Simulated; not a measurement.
# Bi2Te3 (R-3m): relaxation of cell and ions

What cell does Bi2Te3 (R-3m) relax to? Aim: a relaxation of cell and ions, for Bi2Te3 (R-3m), run from a script.

Computed with an electronic-structure code through its Python package. Level of theory: DFT PBE, plane waves, PAW.

**1. Starting point**

The structure is trigonal, space group R-3m (No. 166). Conventional cell: a = 4.386 Å, b = 4.386 Å, c = 30.497 Å, α = 90.00°, β = 90.00°, γ = 120.00°. Bi (site symmetry 3m) is surrounded by 6 Te at 3.07 to 3.25 Å. Te (site symmetry -3m) has 6 Bi at 3.25 Å as nearest neighbours. Te (site symmetry 3m) has 3 Bi at 3.07 Å as nearest neighbours.

The script holds or builds the structure itself.

**2. The script**

vcrelax_bi2te3.py reads:

```python
'''Cell relaxation of Bi2Te3.'''

import dft as az
from ase import Atoms
from ase.data import atomic_numbers
from ase.io import write
from ase.neighborlist import neighbor_list
import matplotlib.pyplot as plt
import numpy as np
import spglib

def edges_and_angles(cell):
    cell = np.asarray(cell)
    a, b, c = np.linalg.norm(cell, axis=1)
    cosines = cell[1] @ cell[2] / (b * c), cell[0] @ cell[2] / (a * c), cell[0] @ cell[1] / (a * b)
    return (a, b, c, *np.degrees(np.arccos(cosines)))


def main() -> None:
    vectors = np.array([
        [2.193, 1.26612914, 10.16566667],
        [-2.193, 1.26612914, 10.16566667],
        [0.0, -2.53225828, 10.16566667],
    ])
    system = (
        az.Lattice.of(vectors)
        .atom('Bi', (0.4, 0.4, 0.4))
        .atom('Bi', (0.6, 0.6, 0.6))
        .atom('Te', (0.0, 0.0, 0.0))
        .atom('Te', (0.2095, 0.2095, 0.2095))
        .atom('Te', (0.7905, 0.7905, 0.7905))
    )

    # part of the cell is held
    model = (
        system.calculation()
        .functional('pbe')
        .basis(420)
        .kpoints(6)
        .occupations(az.OccupationsMethod.FIXED)  # whole-number filling, right only where there is a gap
        .relax(force_tolerance=0.05, fix_cell=['a', 'angles'])
        .band_table()  # levels at the mesh points
    )
    steps = []


    def collect(event):
        if event['event'] == 'relax_step':
            steps.append(event['data'])


    result = model.session().plan().execute(on_event=collect)
    report = result.report
    print('step   energy (eV)     max comp. (eV/A)   P (GPa)  SCF')
    for s in steps:
        print(f'{s["step"]:4d} {s["lagrangian_ev"]:15.5f} {s["allowed_force_max_ev_ang"]:12.4f} {s["pressure_gpa"]:10.3f} {s["n_scf"]:5d}')

    first, last = steps[0], steps[-1]
    symbols = [site.symbol for site in result.lattice.sites]
    print(f'energy gained {first["lagrangian_ev"] - last["lagrangian_ev"]:.4f} eV in {len(steps) - 1} steps')
    for label, vectors in (('before', first['cell_ang']), ('after', result.lattice.cell_ang)):
        print(label, 'a b c (A) {:.4f} {:.4f} {:.4f}  angles {:.2f} {:.2f} {:.2f}'.format(*edges_and_angles(vectors)), f' V = {abs(np.linalg.det(vectors)):.3f} A^3')
    print('final stress xx yy zz (GPa, compression positive):', np.round(np.diag(report['stress_gpa']), 3) + 0.0)

    relaxed = Atoms(symbols, positions=[site.position_ang for site in result.lattice.sites], cell=result.lattice.cell_ang, pbc=True)
    write('relaxed.cif', relaxed, format='cif')

    fig, (top, bottom) = plt.subplots(2, 1, sharex=True, figsize=(4.5, 4))
    top.plot([s['lagrangian_ev'] - last['lagrangian_ev'] for s in steps], 'o-')
    top.set_ylabel('E - E(final) (eV)')
    bottom.semilogy([max(s['allowed_force_max_ev_ang'], 1e-6) for s in steps], 's-')
    bottom.set(xlabel='step', ylabel='largest force (eV/A)')
    fig.tight_layout()
    fig.savefig('relax.png', dpi=100)

    fractions = [site.position_frac for site in result.lattice.sites]
    numbers = [atomic_numbers[s] for s in symbols]
    for tolerance in (1e-3, 1e-2, 1e-1):
        print(f'space group at {tolerance} A:', spglib.get_spacegroup((result.lattice.cell_ang, fractions, numbers), symprec=tolerance))

    final = Atoms(symbols, positions=last['positions_ang'], cell=result.lattice.cell_ang, pbc=True)
    i, j, d = neighbor_list('ijd', final, 4.5)
    print('neighbours within 1.1 times the shortest distance of each atom (A)')
    for atom in range(len(final)):
        near = [m for m in np.argsort(d) if i[m] == atom]
        shell = [m for m in near if d[m] < 1.1 * d[near[0]]]
        print(f'{symbols[atom]}{atom} ({len(shell)}):', ', '.join(f'{symbols[j[m]]} {d[m]:.3f}' for m in shell))

    n_atoms = len(report['lattice']['sites'])
    print('F =', round(report['free_energy_ev'], 4), 'eV for', n_atoms, 'atoms')
    print('E(sigma -> 0) =', round(report['energy_sigma0_ev'], 4), 'eV, TS =', round(report['entropy_ts_ev'], 5), 'eV')
    print('closed by', report['closed_by'], 'after', report['n_iterations'], 'iterations')

    print('band  energy (eV)  occupation (first spin channel), at k =', report['kpoints_frac'][0])
    for band, (e, occ) in enumerate(zip(report['eigenvalues_ev'][0], report['occupations'][0]), start=1):
        print(f'{band:4d} {e:12.4f} {occ:9.4f}')


if __name__ == '__main__':
    main()
```

**3. The calls as engine input**

The engine receives this input:

```yaml
crystal:
  lattice:
    - [2.193, 1.26612914, 10.16566667]
    - [-2.193, 1.26612914, 10.16566667]
    - [0.0, -2.53225828, 10.16566667]
  atoms:
    - { symbol: Bi, position: [0.4, 0.4, 0.4] }
    - { symbol: Bi, position: [0.6, 0.6, 0.6] }
    - { symbol: Te, position: [0.0, 0.0, 0.0] }
    - { symbol: Te, position: [0.2095, 0.2095, 0.2095] }
    - { symbol: Te, position: [0.7905, 0.7905, 0.7905] }
basis:
  ecutwfc: 420.0
kpoints:
  mp_grid:
    grid: [6, 6, 6]
hamiltonian:
  xc: pbe
scf:
  occupations:
    method: fixed
relax:
  f_tol: 0.05
  cell:
    fix: [a, angles]
output:
  eigenvalues: true
```

**4. Launch**

Launch:

```bash
python vcrelax_bi2te3.py
```

What it wrote:

```text
DeckWarning: crystal.symmetry: narrowed to the stabiliser of the fixed cell quantities (relax.cell.fix) — unitary ops 12 → 4. The narrowing is safe, since a smaller group never makes results wrong: the run goes on under it, on as many k-points as the starting [...]
step   energy (eV)     max comp. (eV/A)   P (GPa)  SCF
   1    -45734.10867       0.0381      1.901     7
   2    -45734.12772       0.1001      0.999     6
   3    -45734.13635       0.0225      1.104     5
   4    -45734.13786       0.0140      1.003     6
   5    -45734.13816       0.0031      0.921     6
   6    -45734.13912       0.0031      0.918     7
energy gained 0.0305 eV in 5 steps
before a b c (A) 10.4763 10.4763 10.4763  angles 24.17 24.17 24.17  V = 169.357 A^3
after a b c (A) 10.4763 10.6544 10.6544  angles 24.17 24.17 24.17  V = 175.163 A^3
final stress xx yy zz (GPa, compression positive): [0.706 0.904 1.145]
space group at 0.001 A: C2/m (12)
space group at 0.01 A: C2/m (12)
space group at 0.1 A: C2/m (12)
neighbours within 1.1 times the shortest distance of each atom (A)
Bi0 (6): Te 3.081, Te 3.081, Te 3.092, Te 3.260, Te 3.260, Te 3.280
Bi1 (6): Te 3.081, Te 3.081, Te 3.092, Te 3.260, Te 3.260, Te 3.280
Te2 (6): Bi 3.260, Bi 3.260, Bi 3.260, Bi 3.260, Bi 3.280, Bi 3.280
Te3 (3): Bi 3.081, Bi 3.081, Bi 3.092
Te4 (3): Bi 3.081, Bi 3.081, Bi 3.092
F = -45734.1391 eV for 5 atoms
E(sigma -> 0) = -45734.1391 eV, TS = 0.0 eV
closed by deck_thresholds after 7 iterations
band  energy (eV)  occupation (first spin channel), at k = [0.0, 0.0, 0.0]
   1     -27.8308    2.0000
   2     -27.8278    2.0000
   3     -27.8274    2.0000
   4     -27.8259    2.0000
   5     -27.8238    2.0000
   6     -27.8223    2.0000
   7     -27.8216    2.0000
   8     -27.8202    2.0000
   9     -27.8189    2.0000
  10     -27.8187    2.0000
  11     -27.6813    2.0000
  12     -27.6770    2.0000
  13     -27.6739    2.0000
  14     -27.6485    2.0000
  15     -27.6479    2.0000
  16     -14.3975    2.0000
  17     -14.3960    2.0000
  18     -14.3924    2.0000
  19     -14.3915    2.0000
  20     -14.3881    2.0000
  21     -14.3870    2.0000
  22     -14.3822    2.0000
  23     -14.3817    2.0000
  24     -14.3798    2.0000
  25     -14.3782    2.0000
  26      -4.3692    2.0000
  27      -3.7050    2.0000
  28      -2.4020    2.0000
  29      -0.1048    2.0000
  30       0.4338    2.0000
  31       6.5756    2.0000
  32       6.8043    2.0000
  33       6.9954    2.0000
  34       7.0037    2.0000
  35       7.0961    2.0000
  36       7.2922    2.0000
  37       7.8545    2.0000
  38       7.9454    2.0000
  39       8.7202    2.0000
  40       9.0201    0.0000
  41       9.4669    0.0000
  42       9.5594    0.0000
  43      10.6466    0.0000
  44      10.7680    0.0000
  45      10.9494    0.0000
  46      13.7721    0.0000
  47      14.3651    0.0000
```

(Warnings from the package without file and line, shortened.)

It took 3.8 min on 1 thread of Arm Neoverse V1, shared host; peak memory 0.81 GiB.

File relaxed.cif afterwards:

```cif
data_image0
_chemical_formula_structural       Bi2Te3
_chemical_formula_sum              "Bi2 Te3"
_cell_length_a       10.476311891303375
_cell_length_b       10.654364064279386
_cell_length_c       10.654364064279388
_cell_angle_alpha    24.16611162731889
_cell_angle_beta     24.166111627319047
_cell_angle_gamma    24.166111627319005

_space_group_name_H-M_alt    "P 1"
_space_group_IT_number       1

loop_
  _space_group_symop_operation_xyz
  'x, y, z'

loop_
  _atom_site_type_symbol
  _atom_site_label
  _atom_site_symmetry_multiplicity
  _atom_site_fract_x
  _atom_site_fract_y
  _atom_site_fract_z
  _atom_site_occupancy
  Bi  Bi1       1.0  0.4158435680707265  0.39069990850808217  0.3906999085080821  1.0000
  Bi  Bi2       1.0  0.5841564319292734  0.609300091491918  0.609300091491918  1.0000
  Te  Te1       1.0  2.1525186872342413e-19  0.0  0.0  1.0000
  Te  Te2       1.0  0.1798846098612193  0.2278087367862274  0.22780873678622746  1.0000
  Te  Te3       1.0  0.8201153901387805  0.7721912632137726  0.7721912632137725  1.0000
```

**5. What the engine kept of the run**

From the engine's report, whether the script printed it or not:

| item | value |
| --- | --- |
| SCF cycles in all | 37 |
| k-points solved | 68 |
| plane waves | 3439 |
| bands | 47 |
| valence electrons | 78 |
| free energy (eV) | -45734.13912 |
| Fermi level (eV) | 8.720 |
| lowest empty less highest filled level on the mesh, by band count (eV) | 0.300 |
| pressure (GPa; positive when compressed) | 0.92 |

**6. Path of the relaxation**

Relaxation path:

| step | E - E(step 1) (eV/cell) | largest force component (eV/Å) | pressure (GPa) | volume (Å³) |
| --- | --- | --- | --- | --- |
| 1 | 0.0000 | 0.0381 | 1.90 | 169.36 |
| 2 | -0.0191 | 0.1001 | 1.00 | 172.98 |
| 3 | -0.0277 | 0.0225 | 1.10 | 173.76 |
| 4 | -0.0292 | 0.0140 | 1.00 | 174.56 |
| 5 | -0.0295 | 0.0031 | 0.92 | 175.16 |
| 6 | -0.0305 | 0.0031 | 0.92 | 175.16 |

Step 1 is the start. Step 6 repeats the geometry before it on a plane-wave basis chosen anew for that cell, so its energy need not be comparable with the rows above.

Lengths and angles in the start's conventional setting:

|  | before | after | change |
| --- | --- | --- | --- |
| a (Å) | 4.386 | 4.427 | +0.9 % |
| b (Å) | 4.386 | 4.461 | +1.7 % |
| c (Å) | 30.497 | 30.843 | +1.1 % |
| β (°) | 90.00 | 92.31 | +2.6 % |
| γ (°) | 120.00 | 120.25 | +0.2 % |
| volume (Å³/atom) | 33.87 | 35.03 | +3.4 % |
| shortest distance (Å) | 3.074 | 3.081 | +0.2 % |
| space group (0.01 Å) | R-3m | C2/m | changed |

**7. Outcome**

```
                                         quantity                                                                        value
                                      free energy                                          -45734.1391 eV (-9146.8278 eV/atom)
                          moves of the relaxation                                                                            4
energy gained (ahead of the last change of basis)                                                                 5.9 meV/atom
                     last largest force component                                                                  0.0031 eV/Å
                        relaxed conventional cell  a = 7.648 Å, b = 4.461 Å, c = 10.476 Å, α = 90.00°, β = 101.40°, γ = 90.00°
                           space group at the end                                                                         C2/m
```

In words: The volume grew by 3.4 % over 4 moves, and within 0.02 Å the space group became C2/m. Held cell parameters can themselves lower the symmetry. Notes:
- The computed bands are complete only to about 4.5 eV above the Fermi level.
- Part of the cell is held or a pressure is applied, so the end point needn't be the zero-pressure lattice.
- Energies along a relaxation are free energies. Rows at an unchanged volume are solved on a plane-wave basis chosen afresh for that cell, so the energy jumps there and such rows are no steps of the walk.
- Edges and angles that the script prints are those of the cell as typed, here a primitive one.
- The cell relaxed to the group C2/m; tensors and edges are in the axes of the typed cell. Spin-orbit coupling is left out, though heavy elements are present.
